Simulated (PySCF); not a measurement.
# C₇H₈O₂: runs on many settings, part 2 of 3

PySCF 2.14.0. Atoms count from 0. The steps go on from the part before.

## (4) Spin-spin couplings: revPBE/cc-pVDZ

What the job is given:

```
{"job": {"kind": "j", "xc": "revPBE", "basis": "cc-pVDZ", "scf": {"damp": 0.3}}, "charge": 0, "multiplicity": 1}
C     -2.299561    -1.054194     0.236134
C     -1.455346    -0.145947    -0.227060
C     -1.595034     1.049909    -1.140609
C     -0.082330     1.306588    -0.964700
C     -0.026824     0.100131    -0.063647
C      0.936336    -0.509435     0.617322
O      2.237709    -0.041296     0.586052
C      3.158743    -0.689029     1.286457
O      2.999531    -1.661753     1.963106
H     -3.343088    -1.036625    -0.029066
H     -1.975358    -1.842469     0.893284
H     -2.241117     1.836208    -0.754457
H     -1.904892     0.806399    -2.155317
H      0.511365     1.214457    -1.872168
H      0.172158     2.242904    -0.471768
H      0.776270    -1.388143     1.227791
H      4.124440    -0.175675     1.144479
```

Level: revPBE/cc-pVDZ indirect spin-spin coupling, non-relativistic, gas phase.

The program printed:

```text
damping 0.30 in the first 6 cycles
final grid: 143848 points
cycle   1  E = -421.6376660920  dE =  1.458e+00  |g| = 9.852e-01  |ddm| = 8.898e+00
cycle   2  E = -421.4541283122  dE =  1.835e-01  |g| = 1.372e+00  |ddm| = 2.935e+00
cycle   3  E = -421.1251860318  dE =  3.289e-01  |g| = 1.790e+00  |ddm| = 3.807e+00
cycle   4  E = -419.4511257097  dE =  1.674e+00  |g| = 3.210e+00  |ddm| = 5.799e+00
cycle   5  E = -414.4532142504  dE =  4.998e+00  |g| = 4.769e+00  |ddm| = 8.712e+00
cycle   6  E = -325.3388824719  dE =  8.911e+01  |g| = 1.598e+01  |ddm| = 6.153e+01
cycle   7  E = -189.9553672189  dE =  1.354e+02  |g| = 1.619e+01  |ddm| = 9.565e+01
cycle   8  E = -244.7119241628  dE = -5.476e+01  |g| = 1.860e+01  |ddm| = 1.020e+02
cycle   9  E = -361.8369410786  dE = -1.171e+02  |g| = 1.145e+01  |ddm| = 7.298e+01
cycle  10  E = -331.3842827012  dE =  3.045e+01  |g| = 1.154e+01  |ddm| = 5.791e+01
cycle  11  E = -404.7023261389  dE = -7.332e+01  |g| = 6.175e+00  |ddm| = 4.620e+01
cycle  12  E = -401.8312616837  dE =  2.871e+00  |g| = 6.783e+00  |ddm| = 1.978e+01
cycle  13  E = -420.9505642739  dE = -1.912e+01  |g| = 2.092e+00  |ddm| = 1.383e+01
cycle  14  E = -420.6441625098  dE =  3.064e-01  |g| = 2.221e+00  |ddm| = 5.066e+00
cycle  15  E = -421.7434235693  dE = -1.099e+00  |g| = 5.482e-01  |ddm| = 3.208e+00
cycle  16  E = -421.7567261234  dE = -1.330e-02  |g| = 5.566e-01  |ddm| = 1.827e+00
cycle  17  E = -421.8371440677  dE = -8.042e-02  |g| = 1.803e-01  |ddm| = 1.005e+00
cycle  18  E = -421.8449894693  dE = -7.845e-03  |g| = 6.066e-02  |ddm| = 3.459e-01
cycle  19  E = -421.8458776543  dE = -8.882e-04  |g| = 1.697e-02  |ddm| = 1.094e-01
cycle  20  E = -421.8459352626  dE = -5.761e-05  |g| = 9.308e-03  |ddm| = 3.658e-02
cycle  21  E = -421.8459556574  dE = -2.039e-05  |g| = 2.254e-03  |ddm| = 1.506e-02
cycle  22  E = -421.8459568301  dE = -1.173e-06  |g| = 8.103e-04  |ddm| = 4.311e-03
cycle  23  E = -421.8459569169  dE = -8.680e-08  |g| = 4.865e-04  |ddm| = 1.770e-03
cycle  24  E = -421.8459569795  dE = -6.267e-08  |g| = 7.758e-05  |ddm| = 8.083e-04
cycle  25  E = -421.8459569797  dE = -1.165e-10  |g| = 7.227e-05  |ddm| = 2.251e-04
cycle  26  E = -421.8459569809  dE = -1.285e-09  |g| = 2.923e-05  |ddm| = 1.507e-04
cycle  27  E = -421.8459569812  dE = -2.271e-10  |g| = 3.058e-06  |ddm| = 4.734e-05
converged SCF energy = -421.8459569812

Indirect spin-spin couplings (Hz)
  i      j    bonds     total        FC       PSO       DSO        SD
  0 C    9 H    1    159.790   158.852     0.262     0.676         -
  0 C   10 H    1    156.663   155.721     0.245     0.697         -
  0 C   11 H    3      3.929     4.125     0.004    -0.200         -
  0 C   12 H    3      3.924     4.120     0.003    -0.199         -
  0 C   13 H    4     -0.545    -0.402     0.232    -0.375         -
  0 C   14 H    4     -0.558    -0.416     0.232    -0.375         -
  0 C   15 H    4     -1.661    -1.590    -0.203     0.132         -
  0 C   16 H    6     -0.375    -0.297     0.127    -0.205         -
  1 C    9 H    2     -2.453    -0.707    -1.374    -0.372         -
  1 C   10 H    2     -0.983     0.773    -1.394    -0.362         -
  1 C   11 H    2     -3.925    -4.058     0.211    -0.078         -
  1 C   12 H    2     -3.910    -4.041     0.211    -0.079         -
  1 C   13 H    3      3.535     3.754     0.082    -0.301         -
  1 C   14 H    3      3.519     3.738     0.081    -0.300         -
  1 C   15 H    3      3.503     3.567    -0.124     0.061         -
  1 C   16 H    5      1.096     1.170     0.156    -0.230         -
  2 C    9 H    3      5.120     5.187    -0.026    -0.041         -
  2 C   10 H    3      7.744     8.031     0.167    -0.455         -
  2 C   11 H    1    149.185   147.801     0.488     0.896         -
  2 C   12 H    1    149.180   147.798     0.487     0.896         -
  2 C   13 H    2     -0.971    -1.168     0.375    -0.178         -
  2 C   14 H    2     -0.978    -1.175     0.373    -0.177         -
  2 C   15 H    4     -0.584    -0.503     0.229    -0.311         -
  3 C    9 H    4     -0.455    -0.377     0.260    -0.338         -
  3 C   10 H    4     -0.541    -0.440     0.241    -0.342         -
  3 C   11 H    2     -1.138    -1.335     0.373    -0.176         -
  3 C   12 H    2     -1.134    -1.331     0.374    -0.177         -
  3 C   13 H    1    149.682   148.299     0.448     0.936         -
  3 C   14 H    1    149.686   148.300     0.449     0.936         -
  3 C   15 H    3      5.047     5.323     0.140    -0.416         -
  3 C   16 H    5      0.599     0.639     0.091    -0.131         -
  4 C    9 H    3      9.159     9.380     0.186    -0.407         -
  4 C   10 H    3      5.842     5.910    -0.091     0.023         -
  4 C   11 H    3      3.807     4.012     0.083    -0.288         -
  4 C   12 H    3      3.814     4.020     0.083    -0.289         -
  4 C   13 H    2     -4.309    -4.471     0.188    -0.025         -
  4 C   14 H    2     -4.320    -4.483     0.188    -0.024         -
  4 C   15 H    2      6.182     7.427    -1.011    -0.235         -
  4 C   16 H    4     -0.663    -0.615     0.263    -0.311         -
  5 C    9 H    4     -2.035    -1.972     0.208    -0.271         -
  5 C   10 H    4     -1.521    -1.507    -0.217     0.203         -
  5 C   11 H    4     -0.356    -0.283     0.234    -0.308         -
  5 C   12 H    4     -0.344    -0.271     0.235    -0.308         -
  5 C   13 H    3      4.234     4.420    -0.079    -0.107         -
  5 C   14 H    3      4.243     4.429    -0.078    -0.107         -
  5 C   15 H    1    172.061   171.293    -0.437     1.205         -
  5 C   16 H    3      3.915     4.277     0.236    -0.598         -
  6 O    9 H    5     -0.361    -0.362    -0.128     0.129         -
  6 O   13 H    4     -0.218    -0.192     0.060    -0.086         -
  6 O   14 H    4     -0.218    -0.191     0.060    -0.086         -
  6 O   15 H    2     -0.640    -0.774     0.016     0.119         -
  6 O   16 H    2    -39.681   -40.464     0.703     0.080         -
  7 C   11 H    6     -0.152    -0.081     0.126    -0.197         -
  7 C   12 H    6     -0.152    -0.081     0.127    -0.197         -
  7 C   13 H    5      0.219     0.260     0.091    -0.132         -
  7 C   14 H    5      0.220     0.261     0.091    -0.132         -
  7 C   15 H    3      3.032     3.413    -0.451     0.070         -
  7 C   16 H    1    188.942   188.241    -0.597     1.299         -
  8 O   15 H    4      0.396     0.262     0.348    -0.214         -
  8 O   16 H    2     -4.964    -6.729     1.358     0.407         -
  9 H   10 H    2     -2.144    -1.409     2.693    -3.428         -
  9 H   11 H    4     -2.042    -2.020     0.012    -0.035         -
  9 H   12 H    4     -2.045    -2.024     0.010    -0.032         -
  9 H   13 H    5      0.264     0.653     0.870    -1.259         -
  9 H   14 H    5      0.265     0.654     0.870    -1.259         -
  9 H   15 H    5      0.580     0.884     0.520    -0.824         -
 10 H   11 H    4     -3.068    -2.496     1.001    -1.573         -
 10 H   12 H    4     -3.066    -2.494     1.000    -1.572         -
 10 H   13 H    5      0.241     0.649     0.862    -1.269         -
 10 H   14 H    5      0.243     0.650     0.862    -1.270         -
 10 H   15 H    5      1.388     0.805    -1.282     1.864         -
 11 H   12 H    2    -13.001   -12.591     1.903    -2.314         -
 11 H   13 H    3      3.051     3.722     1.536    -2.207         -
 11 H   14 H    3      5.678     5.488     0.063     0.127         -
 11 H   15 H    5      0.237     0.598     0.804    -1.165         -
 12 H   13 H    3      5.659     5.472     0.069     0.118         -
 12 H   14 H    3      3.063     3.734     1.536    -2.207         -
 12 H   15 H    5      0.235     0.597     0.805    -1.166         -
 13 H   14 H    2    -13.207   -12.842     1.811    -2.176         -
 13 H   15 H    4     -3.036    -2.484     0.953    -1.505         -
 13 H   16 H    6     -0.392    -0.289     0.213    -0.316         -
 14 H   15 H    4     -3.039    -2.488     0.951    -1.502         -
 14 H   16 H    6     -0.393    -0.291     0.213    -0.315         -
 15 H   16 H    4     -1.610    -0.777     1.370    -2.202         -
```

Wall time 1.8 min (1 thread of Arm Neoverse N1, shared host); peak memory 0.57 GiB.

The basis is not made for couplings: without tight functions at the nuclei these values are rough.

This run: J(C7,H16) 188.9 Hz, J(C5,H15) 172.1 Hz, J(C0,H9) 159.8 Hz (means over like pairs).

## (5) J couplings: PBE0/6-31G in water

The job, as its differences from that of step 4:

```diff
@@ -1,2 +1,2 @@
-{"job": {"kind": "j", "xc": "revPBE", "basis": "cc-pVDZ", "scf": {"damp": 0.3}}, "charge": 0, "multiplicity": 1}
+{"job": {"kind": "j", "xc": "PBE0", "basis": "6-31G", "solvent": "water", "scf": {"aux": "def2-qzvpp-jkfit"}}, "charge": 0, "multiplicity": 1}
 C     -2.299561    -1.054194     0.236134
```

Method: PBE0/6-31G indirect spin-spin coupling, non-relativistic, IEF-PCM water.

The program printed:

```text
final grid: 143848 points
cycle   1  E = -421.1680375796  dE =  1.816e+00  |g| = 8.521e-01  |ddm| = 4.308e+00
cycle   2  E = -420.8539391372  dE =  3.141e-01  |g| = 1.520e+00  |ddm| = 2.112e+00
cycle   3  E = -421.3161797687  dE = -4.622e-01  |g| = 2.386e-01  |ddm| = 1.460e+00
cycle   4  E = -421.3268804283  dE = -1.070e-02  |g| = 6.463e-02  |ddm| = 2.409e-01
cycle   5  E = -421.3275897979  dE = -7.094e-04  |g| = 1.711e-02  |ddm| = 6.223e-02
cycle   6  E = -421.3276619684  dE = -7.217e-05  |g| = 3.730e-03  |ddm| = 2.374e-02
cycle   7  E = -421.3276648316  dE = -2.863e-06  |g| = 1.747e-03  |ddm| = 6.152e-03
cycle   8  E = -421.3276655544  dE = -7.228e-07  |g| = 4.241e-04  |ddm| = 2.032e-03
cycle   9  E = -421.3276655978  dE = -4.338e-08  |g| = 7.110e-05  |ddm| = 4.955e-04
cycle  10  E = -421.3276655986  dE = -8.505e-10  |g| = 4.563e-05  |ddm| = 1.547e-04
cycle  11  E = -421.3276655992  dE = -5.695e-10  |g| = 6.434e-06  |ddm| = 5.348e-05
converged SCF energy = -421.3276655992

Indirect spin-spin couplings (Hz)
  i      j    bonds     total        FC       PSO       DSO        SD
  0 C    9 H    1    170.392   169.336     0.329     0.727         -
  0 C   10 H    1    168.461   167.376     0.336     0.748         -
  0 C   11 H    3      8.449     8.705    -0.060    -0.196         -
  0 C   12 H    3      8.436     8.692    -0.061    -0.196         -
  0 C   13 H    4     -2.760    -2.537     0.148    -0.372         -
  0 C   14 H    4     -2.780    -2.556     0.148    -0.371         -
  0 C   15 H    4     -4.554    -4.510    -0.178     0.134         -
  0 C   16 H    6     -0.694    -0.554     0.063    -0.203         -
  1 C    9 H    2    -10.172    -8.296    -1.517    -0.359         -
  1 C   10 H    2    -10.641    -8.709    -1.584    -0.348         -
  1 C   11 H    2    -11.697   -11.802     0.173    -0.069         -
  1 C   12 H    2    -11.674   -11.777     0.173    -0.069         -
  1 C   13 H    3      6.898     7.178     0.012    -0.293         -
  1 C   14 H    3      6.882     7.162     0.012    -0.291         -
  1 C   15 H    3      7.979     8.058    -0.145     0.067         -
  1 C   16 H    5      1.338     1.486     0.080    -0.228         -
  2 C    9 H    3      8.037     8.131    -0.057    -0.037         -
  2 C   10 H    3     11.472    11.882     0.039    -0.449         -
  2 C   11 H    1    157.809   156.064     0.795     0.950         -
  2 C   12 H    1    157.814   156.069     0.795     0.950         -
  2 C   13 H    2     -5.312    -5.467     0.326    -0.170         -
  2 C   14 H    2     -5.321    -5.477     0.325    -0.169         -
  2 C   15 H    4     -1.376    -1.225     0.156    -0.307         -
  2 C   16 H    6     -0.191    -0.078     0.084    -0.197         -
  3 C    9 H    4     -1.395    -1.233     0.172    -0.334         -
  3 C   10 H    4     -1.378    -1.191     0.152    -0.339         -
  3 C   11 H    2     -5.476    -5.628     0.321    -0.169         -
  3 C   12 H    2     -5.472    -5.624     0.322    -0.170         -
  3 C   13 H    1    158.576   156.810     0.777     0.989         -
  3 C   14 H    1    158.590   156.823     0.777     0.990         -
  3 C   15 H    3      7.656     8.039     0.027    -0.411         -
  3 C   16 H    5      0.566     0.658     0.038    -0.130         -
  4 C    9 H    3     16.046    16.358     0.089    -0.401         -
  4 C   10 H    3     11.585    11.685    -0.127     0.028         -
  4 C   11 H    3      7.226     7.494     0.012    -0.280         -
  4 C   12 H    3      7.229     7.498     0.013    -0.281         -
  4 C   13 H    2    -12.117   -12.268     0.167    -0.016         -
  4 C   14 H    2    -12.140   -12.293     0.167    -0.015         -
  4 C   15 H    2     -2.976    -1.609    -1.145    -0.222         -
  4 C   16 H    4     -1.131    -0.950     0.128    -0.309         -
  5 C    9 H    4     -5.389    -5.260     0.139    -0.269         -
  5 C   10 H    4     -4.633    -4.676    -0.160     0.203         -
  5 C   11 H    4     -2.489    -2.363     0.180    -0.305         -
  5 C   12 H    4     -2.473    -2.347     0.180    -0.306         -
  5 C   13 H    3      9.487     9.697    -0.106    -0.103         -
  5 C   14 H    3      9.515     9.723    -0.105    -0.103         -
  5 C   15 H    1    192.907   191.645     0.012     1.250         -
  5 C   16 H    3      6.105     6.663     0.029    -0.587         -
  6 O    9 H    5     -0.260    -0.302    -0.085     0.127         -
  6 O   13 H    4     -0.322    -0.247     0.004    -0.079         -
  6 O   14 H    4     -0.321    -0.246     0.004    -0.079         -
  6 O   15 H    2     -0.879    -1.066     0.098     0.089         -
  6 O   16 H    2    -40.855   -41.714     0.793     0.066         -
  7 C    9 H    6     -0.301    -0.152     0.048    -0.197         -
  7 C   10 H    6     -0.250    -0.156    -0.019    -0.074         -
  7 C   11 H    6     -0.290    -0.156     0.062    -0.196         -
  7 C   12 H    6     -0.290    -0.156     0.062    -0.196         -
  7 C   13 H    5      0.306     0.412     0.026    -0.132         -
  7 C   14 H    5      0.308     0.414     0.026    -0.132         -
  7 C   15 H    3      3.680     4.105    -0.509     0.084         -
  7 C   16 H    1    229.009   227.799    -0.067     1.277         -
  8 O    9 H    7      0.247     0.170     0.002     0.075         -
  8 O   10 H    7      0.195     0.168     0.054    -0.027         -
  8 O   11 H    7      0.187     0.111    -0.017     0.093         -
  8 O   12 H    7      0.187     0.111    -0.017     0.093         -
  8 O   15 H    4      0.300     0.163     0.353    -0.216         -
  8 O   16 H    2     -5.352    -7.298     1.579     0.366         -
  9 H   10 H    2     -9.771    -7.962     1.511    -3.320         -
  9 H   11 H    4     -4.586    -4.462    -0.104    -0.021         -
  9 H   12 H    4     -4.583    -4.460    -0.105    -0.018         -
  9 H   13 H    5      1.011     1.763     0.492    -1.245         -
  9 H   14 H    5      1.015     1.767     0.493    -1.245         -
  9 H   15 H    5      1.755     2.316     0.247    -0.808         -
  9 H   16 H    7     -0.220     0.312     0.290    -0.822         -
 10 H   11 H    4     -6.027    -4.961     0.487    -1.553         -
 10 H   12 H    4     -6.020    -4.954     0.486    -1.552         -
 10 H   13 H    5      0.965     1.741     0.479    -1.255         -
 10 H   14 H    5      0.969     1.745     0.480    -1.256         -
 10 H   15 H    5      3.278     2.196    -0.777     1.859         -
 10 H   16 H    7     -0.187     0.275     0.217    -0.680         -
 11 H   12 H    2    -23.761   -22.700     1.131    -2.192         -
 11 H   13 H    3      5.510     6.829     0.848    -2.167         -
 11 H   14 H    3     11.404    11.349    -0.101     0.157         -
 11 H   15 H    5      0.974     1.653     0.471    -1.150         -
 11 H   16 H    7     -0.253     0.184     0.275    -0.712         -
 12 H   13 H    3     11.364    11.315    -0.097     0.147         -
 12 H   14 H    3      5.525     6.845     0.848    -2.168         -
 12 H   15 H    5      0.970     1.650     0.472    -1.152         -
 12 H   16 H    7     -0.253     0.184     0.275    -0.712         -
 13 H   14 H    2    -24.233   -23.279     1.101    -2.055         -
 13 H   15 H    4     -5.898    -4.911     0.498    -1.484         -
 13 H   16 H    6     -0.703    -0.463     0.073    -0.314         -
 14 H   15 H    4     -5.906    -4.922     0.497    -1.481         -
 14 H   16 H    6     -0.705    -0.465     0.073    -0.313         -
 15 H   16 H    4     -2.836    -1.309     0.641    -2.168         -
```

Run time: 27 s. Hardware: 1 thread of Arm Neoverse N1, shared host; peak memory 0.75 GiB.

The basis is not made for couplings: without tight functions at the nuclei these values are rough.

This run: J(C7,H16) 229.0 Hz, J(C5,H15) 192.9 Hz, J(C0,H9) 170.4 Hz (means over like pairs).

(Continued in part 3 of 3.)
